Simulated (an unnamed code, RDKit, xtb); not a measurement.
# Solving C2H6FSi, step by step

Given the formula C2H6FSi (odd number of electrons) and nothing else, which arrangement of the atoms is the most stable in the gas at 298.15 K, and what are its properties?

The funnel: GFN2-xTB relaxations, single points with a density functional, relaxations at B3LYP/6-31G*, harmonic vibrations, and a last energy at a higher level. All values are calculated.

2 further runs of the same task are left out: 2 set aside as unsound or not needed.

### Step 1. Drawing up candidates

A program enumerates the bonding patterns with one Lewis structure each (two rings at most, one unusual centre or charged pair), with their diastereomers. O–O, O–halogen and N–halogen bonds and N–N–N chains are not drawn. That gives 14 candidates.

| label | SMILES | spin |
| --- | --- | --- |
| c111 | FCC[SiH2] | doublet |
| c153 | C[C@H](F)[SiH2] | doublet |
| c281 | C[C](F)[SiH3] | doublet |
| c316 | FC[CH][SiH3] | doublet |
| c427 | F[CH]C[SiH3] | doublet |
| c434 | CC[SiH]F | doublet |
| c440 | [CH2][C@H](F)[SiH3] | doublet |
| c452 | [CH2][SiH](C)F | doublet |
| c506 | C[Si](C)F | doublet |
| c531 | C[CH][SiH2]F | doublet |
| c659 | C[SiH]CF | doublet |
| c909 | [CH2][SiH2]CF | doublet |
| c912 | C[SiH2][CH]F | doublet |
| c955 | [CH2]C[SiH2]F | doublet |

Candidates are built by distance geometry, with a force field where one applies, in up to four conformers (letters a to d).

### Step 2. Search with GFN2-xTB

All 34 starts are relaxed the same way. One of them, c506a (enumerated, embedded by distance geometry and MMFF94), in full:

start.xyz reads:

```xyz
10
c506a
C     -0.606428     1.444138     1.960784
C     -0.393636    -1.248743     0.441032
F     -0.795841     1.189587    -0.845111
Si    -1.175835     0.442406     0.485080
H     -1.051290     2.419777     1.950678
H      0.452210     1.576202     1.903763
H     -0.832203     0.958537     2.907859
H     -0.772695    -1.825662    -0.378406
H     -0.666417    -1.848445     1.370750
H      0.671092    -1.192871     0.425093
```

The run is started by

```sh
xtb start.xyz --gfn 2 --opt --uhf 1
```

What it wrote (excerpt; [...] marks lines left out):

```text
* xtb version 6.7.1
[...]
          :  # basis functions                  28          :
[...]
          :  # electrons                        25          :
[...]
          :  Hamiltonian                  GFN2-xTB          :
[...]
          :  net charge                          0          :
          :  unpaired electrons                  1          :
[...]
   *** convergence criteria satisfied after 12 iterations ***
[...]
   *** GEOMETRY OPTIMIZATION CONVERGED AFTER 7 ITERATIONS ***
[...]
   *** convergence criteria satisfied after 3 iterations ***
[...]
         ::                     SUMMARY                     ::
         :::::::::::::::::::::::::::::::::::::::::::::::::::::
         :: total energy             -13.788053805697 Eh    ::
         :: gradient norm              0.000281716534 Eh/a0 ::
         :: HOMO-LUMO gap              3.774444068170 eV    ::
         ::.................................................::
         :: SCC energy               -13.925121548236 Eh    ::
         :: -> isotropic ES            0.024326859590 Eh    ::
         :: -> anisotropic ES          0.001010094353 Eh    ::
         :: -> anisotropic XC          0.004069537058 Eh    ::
         :: -> dispersion             -0.004744045552 Eh    ::
         :: repulsion energy           0.137067742540 Eh    ::
         :: add. restraining           0.000000000000 Eh    ::
         :: total charge              -0.000000000000 e     ::
         :::::::::::::::::::::::::::::::::::::::::::::::::::::
[...]
        13        1.0000           -0.2938667              -7.9965 (HOMO)
        14                         -0.1551584              -4.2221 (LUMO)
[...]
     #   Z          covCN         q      C6AA      α(0)
     1   6 C        3.650    -0.188    24.551     7.118
     2   6 C        3.650    -0.188    24.550     7.117
     3   9 F        0.704    -0.288    12.201     4.124
     4  14 Si       2.454     0.469   177.257    29.105
     5   1 H        0.925     0.035     2.513     2.479
     6   1 H        0.925     0.036     2.502     2.474
     7   1 H        0.925     0.026     2.642     2.542
     8   1 H        0.925     0.035     2.511     2.478
     9   1 H        0.925     0.026     2.642     2.542
    10   1 H        0.925     0.036     2.504     2.474
[...]
     #   Z sym  total        # sym  WBO       # sym  WBO       # sym  WBO
 ---------------------------------------------------------------------------
     1   6 C    3.981 --     7 H    0.996     5 H    0.990     6 H    0.982
                             4 Si   0.901
     2   6 C    3.981 --     9 H    0.996     8 H    0.990    10 H    0.982
                             4 Si   0.901
     3   9 F    1.168 --     4 Si   1.080
     4  14 Si   2.926 --     3 F    1.080     2 C    0.901     1 C    0.901
     5   1 H    0.999 --     1 C    0.990
     6   1 H    0.999 --     1 C    0.982
     7   1 H    0.999 --     1 C    0.996
     8   1 H    0.999 --     2 C    0.990
     9   1 H    0.999 --     2 C    0.996
    10   1 H    0.999 --     2 C    0.982
 ---------------------------------------------------------------------------
[...]
molecular dipole:
                 x           y           z       tot (Debye)
 q only:       -0.444      -0.323       0.533
   full:        0.075      -0.390       0.721       2.092
molecular quadrupole (traceless):
[...]
          | TOTAL ENERGY              -13.788053805697 Eh   |
          | GRADIENT NORM               0.000281716534 Eh/α |
          | HOMO-LUMO GAP               3.774444068170 eV   |
           -------------------------------------------------
[...]
```

### Step 3. What the search left

34 of the 34 relaxations converged; 15 ended on a minimum already found. 19 distinct structures remain:

```csv
label,start,SMILES after,spin,energy (kcal/mol)
c434a,drawn,CC[SiH]F,doublet,0.0
c531a,drawn,C[CH][SiH2]F,doublet,2.8
c531b,drawn,C[CH][SiH2]F,doublet,3.0
c506a,drawn,C[Si](C)F,doublet,4.2
c955b,drawn,[CH2]C[SiH2]F,doublet,9.7
c955a,drawn,[CH2]C[SiH2]F,doublet,10.0
c452a,drawn,[CH2][SiH](C)F,doublet,15.3
c111c,drawn,FCC[SiH2],doublet,38.3
c111b,drawn,FCC[SiH2],doublet,38.9
c153b,drawn,C[C@H](F)[SiH2],doublet,39.7
c281a,drawn,C[C](F)[SiH3],doublet,41.9
c659b,drawn,C[SiH]CF,doublet,45.7
c659a,drawn,C[SiH]CF,doublet,45.9
c427b,drawn,F[CH]C[SiH3],doublet,46.1
c316a,drawn,FC[CH][SiH3],doublet,47.1
c440b,drawn,[CH2][C@H](F)[SiH3],doublet,51.6
c912a,drawn,C[SiH2][CH]F,doublet,53.2
c909a,drawn,[CH2][SiH2]CF,doublet,59.4
c909b,drawn,[CH2][SiH2]CF,doublet,59.7
```

GFN2-xTB has no spin polarisation, so it can't rank spin states and is rough for open shells.

### Step 4. Screening with a density functional

A choice of the minima (the low ones first, few conformers of a pattern, up to a cap) and the lowest that fell apart get a single point at r2SCAN-D4/def2-SVP on the tight-binding geometry, and one at HF/STO-3G for comparison. The first, c434a:

input.yaml reads:

```yaml
crystal:
  periodic: [false, false, false]
  atoms:
    - symbol: C
      position_ang: [-1.886960, -1.348173, -0.008327]
    - symbol: C
      position_ang: [-1.129623, -0.273787, 0.770372]
    - symbol: F
      position_ang: [-0.094392, 0.873274, -1.600681]
    - symbol: Si
      position_ang: [0.422696, 0.292384, -0.166715]
    - symbol: H
      position_ang: [-2.781115, -1.655013, 0.532856]
    - symbol: H
      position_ang: [-2.191192, -0.972946, -0.983014]
    - symbol: H
      position_ang: [-1.264717, -2.228294, -0.160784]
    - symbol: H
      position_ang: [-0.855038, -0.663512, 1.751373]
    - symbol: H
      position_ang: [-1.793931, 0.574946, 0.944648]
    - symbol: H
      position_ang: [1.359772, -0.739873, -0.580174]
basis:
  gaussian:
    orbitals: def2-SVP
hamiltonian:
  xc: {name: r2SCAN}
  dispersion: d4
scf:
  lower_state_search: "off"
magnetization:
  spin_polarized: true
  initial_magnetization: 1
```

The run is started by

```sh
dft run input.yaml --threads 1 --pin off --max-ram 2610MiB --events-out events.jsonl --progress --plain --runs-dir runs
```

What it wrote (excerpt; [...] marks lines left out):

```text
Warning: RAYON_NUM_THREADS=1 ignored (pool sized by the plan → 1); use --threads N
Functional definition: r2SCAN
  name "r2SCAN"
[...]
1008 factors; their error is unknown
[...]
mean field -12757.09799085 eV, -468.8147040923 hartree, gradient 3.4e-6 eV, S^2 0.752057; 0 other end points of the search recorded, 0 dependent functions left out
reference -12757.09800196 eV, -468.8147045004 hartree; 21, 20 occupied and 69, 70 virtual orbitals, 1008 factors
Total energy: -12757.14145274 eV, -468.8163012871 hartree
Checks for a lower state left out: stability, starts, cluster_reference, orbital_swaps, neighbouring_geometries, increment
```

Run time: 4.5 s. Hardware: 1 thread of Intel Xeon Platinum 8259CL at 2.50GHz (Skylake/Cascade Lake), shared host.

Relative energies in kcal/mol, each column from its lowest structure that stays in one piece:

```csv
label,SMILES,spin,GFN2-xTB,HF/STO-3G,r2SCAN-D4/def2-SVP
c506a,C[Si](C)F,doublet,4.2,0.0,0.0
c452a,[CH2][SiH](C)F,doublet,15.3,4.8,9.5
c434a,CC[SiH]F,doublet,0.0,13.9,14.2
c531b,C[CH][SiH2]F,doublet,3.0,15.1,18.2
c531a,C[CH][SiH2]F,doublet,2.8,15.3,19.0
c955a,[CH2]C[SiH2]F,doublet,10.0,19.3,21.6
c955b,[CH2]C[SiH2]F,doublet,9.7,20.1,22.0
c111b,FCC[SiH2],doublet,38.9,35.8,56.7
c111c,FCC[SiH2],doublet,38.3,35.6,56.7
c153b,C[C@H](F)[SiH2],doublet,39.7,36.7,60.0
```

### Step 5. Third filter: density-functional geometries

5 candidates are relaxed at B3LYP/6-31G* (chosen among the lowest in one piece). The first, c506a:

input.yaml reads:

```yaml
crystal:
  periodic: [false, false, false]
  atoms:
    - {symbol: C, position_ang: [-0.614611, 1.490476, 1.979248]}
    - {symbol: C, position_ang: [-0.421139, -1.314256, 0.442176]}
    - {symbol: F, position_ang: [-0.719680, 1.179631, -0.805926]}
    - {symbol: Si, position_ang: [-1.223990, 0.402496, 0.548062]}
    - {symbol: H, position_ang: [-1.079041, 2.471468, 1.957747]}
    - {symbol: H, position_ang: [0.462705, 1.632413, 1.904480]}
    - {symbol: H, position_ang: [-0.828665, 1.039834, 2.942724]}
    - {symbol: H, position_ang: [-0.769729, -1.861637, -0.428146]}
    - {symbol: H, position_ang: [-0.637085, -1.911724, 1.321805]}
    - {symbol: H, position_ang: [0.660193, -1.213774, 0.359353]}
basis:
  gaussian:
    orbitals: 6-31G_st_-spherical.json
magnetization:
  spin_polarized: true
  initial_magnetization: 1
hamiltonian:
  xc: {name: B3LYP}
relax:
  f_tol: 0.003
```

The basis set 6-31G* is read from a file made from the Basis Set Exchange's data (not shown).

The run is started by

```sh
dft run input.yaml --threads 1 --pin off --max-ram 2610MiB --events-out events.jsonl --progress --plain --runs-dir runs
```

What it wrote (excerpt; [...] marks lines left out):

```text
Warning: RAYON_NUM_THREADS=1 ignored (pool sized by the plan → 1); use --threads N
[...]
Functional definition: B3LYP
  name "B3LYP"
[...]
842 factors; integrals over basis functions are off by at most 4.2e-4 eV
[...]
mean field -12767.12306597 eV, -469.1831188076 hartree, gradient 5.0e-5 eV, S^2 0.751008; 0 other end points of the search recorded, 0 dependent functions left out
[...]
reference -12767.12326741 eV, -469.1831262103 hartree; 21, 20 occupied and 51, 52 virtual orbitals, 842 factors
relax step   1: F+E_penalty+E_count = -12767.12306597 eV  Δ(F+E_penalty+E_count) = +0.000e0 eV  max|allowed force component| = 3.560e-1 eV/Å  Δτ_max = 0.0000 Å  (28 SCF iters, accepted)
[...]
relax step   3: F+E_penalty+E_count = -12767.15501607 eV  Δ(F+E_penalty+E_count) = -4.556e-3 eV  max|allowed force component| = 1.016e-1 eV/Å  Δτ_max = 0.0346 Å  (32 SCF iters, accepted)
[...]
Total energy: -12767.15643802 eV, -469.1843452078 hartree
Atom 0 at    -0.600652     1.453195     1.960621 Å, force     0.000114    -0.000245    -0.000335 eV/Å
Atom 1 at    -0.410578    -1.276631     0.462826 Å, force     0.000131     0.000388    -0.000026 eV/Å
Atom 2 at    -0.803779     1.214645    -0.878978 Å, force    -0.000084    -0.000118     0.000209 eV/Å
Atom 3 at    -1.218989     0.433211     0.492539 Å, force     0.000449    -0.000091     0.000247 eV/Å
Atom 4 at    -1.048913     2.451705     1.977865 Å, force    -0.000028     0.000046     0.000076 eV/Å
Atom 5 at     0.490701     1.570678     1.916625 Å, force    -0.000189     0.000022     0.000033 eV/Å
Atom 6 at    -0.853441     0.951045     2.901761 Å, force    -0.000071     0.000046    -0.000112 eV/Å
Atom 7 at    -0.747681    -1.869442    -0.393446 Å, force     0.000011    -0.000086     0.000099 eV/Å
Atom 8 at    -0.660366    -1.827742     1.376984 Å, force    -0.000046     0.000107    -0.000146 eV/Å
Atom 9 at     0.682656    -1.185737     0.404726 Å, force    -0.000286    -0.000069    -0.000045 eV/Å
Dipole moment:     0.067805    -0.174121     0.325953 e Å
```

Run time: 49 s. Hardware: 1 thread of Intel Xeon Platinum 8259CL at 2.50GHz (Skylake/Cascade Lake), shared host.

Energy change by step (eV): 0.0000, -0.0274, -0.0320, -0.0331, -0.0331, -0.0332, -0.0332, -0.0332, -0.0332.

After the run. Bond lengths: C1–Si4 1.892 Å, C2–Si4 1.892 Å, F3–Si4 1.632 Å, C1–H5 1.095 Å, C1–H6 1.099 Å, C1–H7 1.096 Å, C2–H8 1.095 Å, C2–H9 1.096 Å, C2–H10 1.099 Å. Some angles: C1–Si4–C2 111.1°, C1–Si4–F3 108.1°, C2–Si4–F3 108.1°, Si4–C1–H5 111.7°, Si4–C1–H6 110.6°, Si4–C1–H7 110.1°, Si4–C2–H8 111.7°, Si4–C2–H9 110.1°, Si4–C2–H10 110.6°, H5–C1–H6 108.1°.

### Step 6. Ranking at B3LYP/6-31G*

```
label     spin  r2SCAN-D4/def2-SVP (kcal/mol)  B3LYP/6-31G*, relaxed (kcal/mol)     time                   note
c506a  doublet                            0.0                               0.0     49 s                       
c452a  doublet                            9.5                               9.0  4.6 min                       
c434a  doublet                           14.2                              12.8     62 s                       
c531a  doublet                           19.0                              16.5  2.8 min  same minimum as c531b
c531b  doublet                           18.2                              16.5  3.4 min
```

c506a: Bond lengths: C1–Si4 1.892 Å, C2–Si4 1.892 Å, F3–Si4 1.632 Å, C1–H5 1.095 Å, C1–H6 1.099 Å, C1–H7 1.096 Å, C2–H8 1.095 Å, C2–H9 1.096 Å, C2–H10 1.099 Å. Some angles: C1–Si4–C2 111.1°, C1–Si4–F3 108.1°, C2–Si4–F3 108.1°, Si4–C1–H5 111.7°, Si4–C1–H6 110.6°, Si4–C1–H7 110.1°, Si4–C2–H8 111.7°, Si4–C2–H9 110.1°, Si4–C2–H10 110.6°, H5–C1–H6 108.1°.

c452a: Bond lengths: C1–Si4 1.851 Å, C2–Si4 1.874 Å, F3–Si4 1.627 Å, C1–H5 1.089 Å, C1–H6 1.089 Å, Si4–H7 1.488 Å, C2–H8 1.096 Å, C2–H9 1.096 Å, C2–H10 1.097 Å. Some angles: C1–Si4–C2 111.3°, C1–Si4–F3 109.9°, C2–Si4–F3 108.2°, C1–Si4–H7 109.3°, C2–Si4–H7 111.5°, F3–Si4–H7 106.5°, Si4–C1–H5 123.0°, Si4–C1–H6 122.9°, Si4–C2–H8 111.2°, Si4–C2–H9 111.3°.

c434a: Bond lengths: C1–C2 1.542 Å, C2–Si4 1.894 Å, F3–Si4 1.628 Å, C1–H5 1.097 Å, C1–H6 1.095 Å, C1–H7 1.096 Å, C2–H8 1.099 Å, C2–H9 1.097 Å, Si4–H10 1.502 Å. Some angles: C1–C2–Si4 112.8°, C2–Si4–F3 108.8°, C1–C2–H8 110.6°, C1–C2–H9 110.3°, Si4–C2–H8 107.3°, Si4–C2–H9 109.3°, C2–C1–H5 111.0°, C2–C1–H6 111.1°, C2–C1–H7 111.4°, C2–Si4–H10 110.0°.

c531a: Bond lengths: C1–C2 1.497 Å, C2–Si4 1.845 Å, F3–Si4 1.624 Å, C1–H5 1.095 Å, C1–H6 1.100 Å, C1–H7 1.102 Å, C2–H8 1.091 Å, Si4–H9 1.487 Å, Si4–H10 1.487 Å. Some angles: C1–C2–Si4 125.1°, C2–Si4–F3 112.0°, C1–C2–H8 115.4°, Si4–C2–H8 119.5°, C2–C1–H5 112.6°, C2–C1–H6 111.5°, C2–C1–H7 111.0°, C2–Si4–H9 110.3°, C2–Si4–H10 109.1°, F3–Si4–H9 107.0°.

### Step 7. Are they minima? Harmonic frequencies

The lowest few in one piece go on as finalists (c531b drops out). Harmonic vibrations at B3LYP/6-31G* test each finalist and give the zero-point energy and the thermal terms. The first, c506a:

input.yaml reads:

```yaml
crystal:
  periodic: [false, false, false]
  atoms:
    - {symbol: C, position_ang: [-0.600652, 1.453195, 1.960621]}
    - {symbol: C, position_ang: [-0.410578, -1.276631, 0.462826]}
    - {symbol: F, position_ang: [-0.803779, 1.214645, -0.878978]}
    - {symbol: Si, position_ang: [-1.218989, 0.433211, 0.492539]}
    - {symbol: H, position_ang: [-1.048913, 2.451705, 1.977865]}
    - {symbol: H, position_ang: [0.490701, 1.570678, 1.916625]}
    - {symbol: H, position_ang: [-0.853441, 0.951045, 2.901761]}
    - {symbol: H, position_ang: [-0.747681, -1.869442, -0.393446]}
    - {symbol: H, position_ang: [-0.660366, -1.827742, 1.376984]}
    - {symbol: H, position_ang: [0.682656, -1.185737, 0.404726]}
basis:
  gaussian: {orbitals: 6-31G_st_-spherical.json}
magnetization: {spin_polarized: true, initial_magnetization: 1}
hamiltonian: {xc: {name: B3LYP}}
scf: {lower_state_search: "off"}
phonons: {}
```

The basis set 6-31G* is read from a file made from the Basis Set Exchange's data (not shown).

The run is started by

```sh
dft run input.yaml --threads 1 --pin off --max-ram 2610MiB --events-out events.jsonl --progress --plain --runs-dir runs
```

What it wrote (excerpt; [...] marks lines left out):

```text
Warning: RAYON_NUM_THREADS=1 ignored (pool sized by the plan → 1); use --threads N
Functional definition: B3LYP
  name "B3LYP"
[...]
843 factors; integrals over basis functions are off by at most 4.4e-4 eV
[...]
mean field -12767.15624282 eV, -469.1843380343 hartree, gradient 6.5e-6 eV, S^2 0.750990; 0 other end points of the search recorded, 0 dependent functions left out
[...]
reference -12767.15644576 eV, -469.1843454921 hartree; 21, 20 occupied and 51, 52 virtual orbitals, 843 factors
[...]
843 factors; integrals over basis functions are off by at most 4.4e-4 eV
mean field -12767.15609361 eV, -469.1843325509 hartree, gradient 2.7e-6 eV, S^2 0.750990; 0 other end points of the search recorded, 0 dependent functions left out
[...]
reference -12767.15629654 eV, -469.1843400085 hartree; 21, 20 occupied and 51, 52 virtual orbitals, 843 factors
[...]
843 factors; integrals over basis functions are off by at most 4.4e-4 eV
[...]
Atom 3 at    -1.218989     0.433211     0.492539 Å, force     0.000497    -0.000071     0.000247 eV/Å
Atom 4 at    -1.048913     2.451705     1.977865 Å, force    -0.000023     0.000052     0.000071 eV/Å
Atom 5 at     0.490701     1.570678     1.916625 Å, force    -0.000166     0.000042     0.000033 eV/Å
Atom 6 at    -0.853441     0.951045     2.901761 Å, force    -0.000086     0.000050    -0.000131 eV/Å
Atom 7 at    -0.747681    -1.869442    -0.393446 Å, force     0.000010    -0.000083     0.000099 eV/Å
Atom 8 at    -0.660366    -1.827742     1.376984 Å, force    -0.000064     0.000110    -0.000142 eV/Å
Atom 9 at     0.682656    -1.185737     0.404726 Å, force    -0.000282    -0.000075    -0.000054 eV/Å
Dipole moment:     0.067804    -0.174122     0.325953 e Å
Vibrations: 134.30 147.20 191.79 234.04 266.40 614.02 682.29 723.28 791.82 794.53 877.79 912.73 1310.64 1321.53 1479.96 1487.09 1487.36 1500.28 3034.61 3036.58 3109.59 3111.89 3134.64 3134.76 cm⁻¹, zero-point energy 2.077921 eV
Checks for a lower state left out: stability, starts, cluster_reference, orbital_swaps, neighbouring_geometries, increment
```

It took 3.4 min on 1 thread of Intel Xeon Platinum 8259CL at 2.50GHz (Skylake/Cascade Lake), shared host.

### Step 8. Thermal terms of the finalists

At 298.15 K and 1 atm, ideal gas, rigid rotor and harmonic oscillator:

| label | SMILES | spin | point group | lowest mode (cm⁻¹) | zero-point (kcal/mol) | G − E (kcal/mol) |
| --- | --- | --- | --- | --- | --- | --- |
| c506a | C[Si](C)F | doublet | Cs | 134 | 47.9 | 29.0 |
| c452a | [CH2][SiH](C)F | doublet | C1 | 70 | 45.2 | 25.7 |
| c434a | CC[SiH]F | doublet | C1 | 70 | 47.9 | 28.7 |

Chiral structures get −RT ln 2 for their mirror image.

### Step 9. Energies at the top level

Each finalist gets a single point at CCSD(T)/def2-SVP + MP2/def2-TZVPP - MP2/def2-SVP.

c506a, CCSD(T)/def2-SVP:

input.yaml reads:

```yaml
crystal:
  periodic: [false, false, false]
  atoms:
    - symbol: C
      position_ang: [-0.600652, 1.453195, 1.960621]
    - symbol: C
      position_ang: [-0.410578, -1.276631, 0.462826]
    - symbol: F
      position_ang: [-0.803779, 1.214645, -0.878978]
    - symbol: Si
      position_ang: [-1.218989, 0.433211, 0.492539]
    - symbol: H
      position_ang: [-1.048913, 2.451705, 1.977865]
    - symbol: H
      position_ang: [0.490701, 1.570678, 1.916625]
    - symbol: H
      position_ang: [-0.853441, 0.951045, 2.901761]
    - symbol: H
      position_ang: [-0.747681, -1.869442, -0.393446]
    - symbol: H
      position_ang: [-0.660366, -1.827742, 1.376984]
    - symbol: H
      position_ang: [0.682656, -1.185737, 0.404726]
basis:
  gaussian: {orbitals: def2-SVP}
magnetization: {spin_polarized: true, initial_magnetization: 1}
correlation: {method: ccsd_t, frozen_orbitals: {H: 0, Si: 5, F: 1, C: 1}}
scf: {omitted_lower_state_checks: [cluster_reference]}
```

The run is started by

```sh
dft run input.yaml --threads 1 --pin off --max-ram 2610MiB --events-out events.jsonl --progress --plain --runs-dir runs
```

What it wrote (excerpt; [...] marks lines left out):

```text
Warning: RAYON_NUM_THREADS=1 ignored (pool sized by the plan → 1); use --threads N
Functional definition: HF
  name "HF"
[...]
899 factors; integrals over basis functions are off by at most 1.4e-3 eV
[...]
mean field -12718.87444958 eV, -467.4100148595 hartree, gradient 2.9e-6 eV, S^2 0.752337; 0 other end points of the search recorded, 0 dependent functions left out
8 core orbitals not correlated: weight in the atoms' cores, before any rotation towards them, 1.000 or more for the frozen orbitals, at most 0.000 for the correlated occupied ones
reference -12718.87444958 eV, -467.4100148595 hartree; 13, 12 occupied and 69, 70 virtual orbitals, 899 factors
second order -15.09736781 eV of doubles, -0.00000000 eV of singles
cycle   1  -15.81755990 eV  change   -7.2e-1 eV  update   8.6e-2
[...]
cycle   9  -16.28259362 eV  change   -1.1e-5 eV  update   2.4e-5
perturbative correction -0.38162197 eV, -0.0140243488 hartree
Total energy: -12735.53866518 eV, -468.0224134873 hartree
Checks for a lower state left out: cluster_reference
```

Run time: 26 s. Hardware: 1 thread of Intel Xeon Platinum 8259CL at 2.50GHz (Skylake/Cascade Lake), shared host; peak memory 0.65 GiB.

(Part 1 of 2 ends here.)
